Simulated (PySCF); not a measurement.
# Solver options tried on RbNa

Aim: find out which solver settings change the answer for RbNa.

Method: method and basis as typed in the scripts; program: PySCF 2.14.0.

2 further runs of the same task are left out: 1 for a known fault of the program, 1 that didn't finish.

**1. The system as given**

RbNa: 2 atoms, charge 0, spin multiplicity 1.

No contacts short enough for the rule that draws bonds.

**2. The run that the others are compared with**

input.py

```python
from pyscf import gto, scf, mp

mol = gto.M(
    atom='Rb 0 0 0; Na 0 0 4.18',
    basis='jorge-dzp',
    charge=0,
    spin=0,
    verbose=4,
)
mf = scf.RHF(mol)
mf.kernel()
mp.MP2(mf, frozen=10).kernel()
mf.dip_moment()
print('orbital energies (hartree):', mf.mo_energy[..., max(0, mol.nelec[1]-3):mol.nelec[0]+3].round(4))
```

Launch:

```console
> OMP_NUM_THREADS=1 python input.py
```

Its log is not repeated here.

It gives: E(SCF) = -3099.905348 Eh, 9 cycles, E(MP2) − E(SCF) = -0.13260 Eh, μ = 5.35 D (of the SCF density).

No relativity is included for the heavy element. The bond length is a typed value, not an optimised one.

**3. DIIS space 12**

Run 1 changes DIIS space: default → 12.

Edit input.py of step 2 so:

```diff
@@ -10,2 +10,3 @@
 mf = scf.RHF(mol)
+mf.diis_space = 12
 mf.kernel()
```

Launch:

```console
> OMP_NUM_THREADS=1 python input.py
```

The program printed, cut to the lines that bear on the results:

```text
[lines on the frontier levels of each cycle are left out]
PySCF version 2.14.0

[INPUT] verbose = 4
[INPUT] num. atoms = 2
[INPUT] num. electrons = 48
[INPUT] charge = 0
[INPUT] spin (= nelec alpha-beta = 2S) = 0
[INPUT] symmetry False subgroup None
[INPUT] Mole.unit = angstrom
[INPUT] Symbol           X                Y                Z      unit          X                Y                Z       unit  Magmom
[INPUT]  1 Rb     0.000000000000   0.000000000000   0.000000000000 AA    0.000000000000   0.000000000000   0.000000000000 Bohr   0.0
[INPUT]  2 Na     0.000000000000   0.000000000000   4.180000000000 AA    0.000000000000   0.000000000000   7.899055200682 Bohr   0.0

nuclear repulsion = 51.5251494843158
number of shells = 28
number of NR pGTOs = 138
number of NR cGTOs = 60
basis = jorge-dzp
ecp = {}

******** <class 'pyscf.scf.hf.RHF'> ********
method = RHF
initial guess = minao
damping factor = 0
level_shift factor = 0
DIIS = <class 'pyscf.scf.diis.CDIIS'>
diis_start_cycle = 1
diis_space = 12
diis_damp = 0
SCF conv_tol = 1e-09
SCF conv_tol_grad = None
SCF max_cycles = 50
direct_scf = True
direct_scf_tol = 1e-13
Set gradient conv threshold to 3.16228e-05
Initial guess from minao.
init E= -3095.08772653887
cycle= 1 E= -3099.8997753018  delta_E= -4.81  |g|= 0.696  |ddm|= 1.63
cycle= 2 E= -3099.90505722908  delta_E= -0.00528  |g|= 0.0675  |ddm|= 0.15
cycle= 3 E= -3099.9052921124  delta_E= -0.000235  |g|= 0.00553  |ddm|= 0.0516
cycle= 4 E= -3099.90533537074  delta_E= -4.33e-05  |g|= 0.00191  |ddm|= 0.0251
cycle= 5 E= -3099.90534721641  delta_E= -1.18e-05  |g|= 0.000516  |ddm|= 0.0187
cycle= 6 E= -3099.9053480039  delta_E= -7.87e-07  |g|= 0.000112  |ddm|= 0.00544
cycle= 7 E= -3099.90534806086  delta_E= -5.7e-08  |g|= 2.28e-05  |ddm|= 0.00168
cycle= 8 E= -3099.9053480629  delta_E= -2.05e-09  |g|= 3.5e-06  |ddm|= 0.000377
cycle= 9 E= -3099.90534806294  delta_E= -3.73e-11  |g|= 5.59e-07  |ddm|= 5.3e-05
Extra cycle  E= -3099.90534806294  delta_E= -3.18e-12  |g|= 2.39e-07  |ddm|= 6.79e-06
converged SCF energy = -3099.90534806294

******** <class 'pyscf.mp.mp2.RMP2'> ********
nocc = 14, nmo = 50
frozen orbitals 10
E(RMP2) = -3100.03794394538  E_corr = -0.132595882437774
E(SCS-RMP2) = -3100.03393420809  E_corr = -0.128586145145499
E_corr(same-spin) = -0.0352256697459569
E_corr(oppo-spin) = -0.0973702126918168
Dipole moment(X, Y, Z, Debye): -0.00000,  0.00000, -5.35229
orbital energies (hartree): [-0.821  -0.8192 -0.1351 -0.0052  0.0157  0.0157]
```

Run time: 1.4 s. Hardware: 1 thread of Arm Neoverse V1, shared host.

This run: E(SCF) = -3099.905348 Eh (no change), 9 cycles, E(MP2) − E(SCF) = -0.13260 Eh, μ = 5.35 D (of the SCF density).

**4. Damping 0.5**

Run 2 changes damping: none → 0.5.

Edit input.py of step 2 so:

```diff
@@ -10,2 +10,4 @@
 mf = scf.RHF(mol)
+mf.damp = 0.5
+mf.diis_start_cycle = 8
 mf.kernel()
```

Launch:

```console
> OMP_NUM_THREADS=1 python input.py
```

The program printed, cut to the lines that bear on the results:

```text
[lines on the frontier levels of each cycle are left out]
PySCF version 2.14.0

[INPUT] verbose = 4
[INPUT] num. atoms = 2
[INPUT] num. electrons = 48
[INPUT] charge = 0
[INPUT] spin (= nelec alpha-beta = 2S) = 0
[INPUT] symmetry False subgroup None
[INPUT] Mole.unit = angstrom
[INPUT] Symbol           X                Y                Z      unit          X                Y                Z       unit  Magmom
[INPUT]  1 Rb     0.000000000000   0.000000000000   0.000000000000 AA    0.000000000000   0.000000000000   0.000000000000 Bohr   0.0
[INPUT]  2 Na     0.000000000000   0.000000000000   4.180000000000 AA    0.000000000000   0.000000000000   7.899055200682 Bohr   0.0

nuclear repulsion = 51.5251494843158
number of shells = 28
number of NR pGTOs = 138
number of NR cGTOs = 60
basis = jorge-dzp
ecp = {}

******** <class 'pyscf.scf.hf.RHF'> ********
method = RHF
initial guess = minao
damping factor = 0.5
level_shift factor = 0
DIIS = <class 'pyscf.scf.diis.CDIIS'>
diis_start_cycle = 8
diis_space = 8
diis_damp = 0
SCF conv_tol = 1e-09
SCF conv_tol_grad = None
SCF max_cycles = 50
direct_scf = True
direct_scf_tol = 1e-13
Set gradient conv threshold to 3.16228e-05
Initial guess from minao.
init E= -3095.08772653887
cycle= 1 E= -3099.8997753018  delta_E= -4.81  |g|= 0.696  |ddm|= 1.63
cycle= 2 E= -3099.90387750712  delta_E= -0.0041  |g|= 0.327  |ddm|= 0.0826
cycle= 3 E= -3099.90486341131  delta_E= -0.000986  |g|= 0.155  |ddm|= 0.0447
cycle= 4 E= -3099.90515283711  delta_E= -0.000289  |g|= 0.0747  |ddm|= 0.0291
cycle= 5 E= -3099.9052575625  delta_E= -0.000105  |g|= 0.0364  |ddm|= 0.0203
cycle= 6 E= -3099.9053025613  delta_E= -4.5e-05  |g|= 0.0181  |ddm|= 0.0147
cycle= 7 E= -3099.90532416278  delta_E= -2.16e-05  |g|= 0.00917  |ddm|= 0.0108
cycle= 8 E= -3099.90534267998  delta_E= -1.85e-05  |g|= 0.00139  |ddm|= 0.016
cycle= 9 E= -3099.90534674643  delta_E= -4.07e-06  |g|= 0.000596  |ddm|= 0.00801
cycle= 10 E= -3099.90534794802  delta_E= -1.2e-06  |g|= 0.000158  |ddm|= 0.00585
cycle= 11 E= -3099.90534805967  delta_E= -1.12e-07  |g|= 2.72e-05  |ddm|= 0.00223
cycle= 12 E= -3099.90534806291  delta_E= -3.24e-09  |g|= 3.3e-06  |ddm|= 0.000469
cycle= 13 E= -3099.90534806293  delta_E= -1.82e-11  |g|= 7.95e-07  |ddm|= 4.02e-05
Extra cycle  E= -3099.90534806294  delta_E= -1.05e-11  |g|= 3.11e-07  |ddm|= 8.51e-06
converged SCF energy = -3099.90534806294

******** <class 'pyscf.mp.mp2.RMP2'> ********
nocc = 14, nmo = 50
frozen orbitals 10
E(RMP2) = -3100.03794394898  E_corr = -0.132595886040085
E(SCS-RMP2) = -3100.03393421181  E_corr = -0.128586148866836
E_corr(same-spin) = -0.0352256704399226
E_corr(oppo-spin) = -0.0973702156001625
Dipole moment(X, Y, Z, Debye): -0.00000, -0.00000, -5.35230
orbital energies (hartree): [-0.821  -0.8192 -0.1351 -0.0052  0.0157  0.0157]
```

Run time: 1.5 s. Hardware: 1 thread of Arm Neoverse V1, shared host.

Result: E(SCF) = -3099.905348 Eh (no change), 13 cycles, E(MP2) − E(SCF) = -0.13260 Eh, μ = 5.35 D (of the SCF density).

The script also starts DIIS later, which adds to the count of cycles.

**5. Side by side**

```
          run  E(SCF) (hartree)  from base (eV)  cycles  gap (eV)  SCF dipole (D)                           after the SCF
         base      -3099.905348               0       9      3.53            5.35  MP2 correlation -3.608 eV, core frozen
DIIS space 12      -3099.905348          0.0000       9      3.53            5.35  MP2 correlation -3.608 eV, core frozen
  damping 0.5      -3099.905348          0.0000      13      3.53            5.35  MP2 correlation -3.608 eV, core frozen
```

Wall time on 1 thread of Arm Neoverse V1, shared host, start-up included: base 1.5 s; DIIS space 12 1.4 s; damping 0.5 1.5 s.

Distance from each run's final energy (log10 hartree) by cycle:

```
          run  cycle 1  cycle 2  cycle 3  cycle 5  cycle 8  cycle 12
         base     -2.3     -3.5     -4.3     -6.1    -10.4      done
DIIS space 12     -2.3     -3.5     -4.3     -6.1    -10.4      done
  damping 0.5     -2.3     -2.8     -3.3     -4.0     -5.3     -10.5
```

**Reading.** The SCF energy stays the same, to the digits that matter, with DIIS space 12 or damping 0.5. The base needs 9 cycles and the run with damping 0.5 needs 13. The cycles with DIIS space 12 repeat those of the base digit for digit, so the setting never acted.
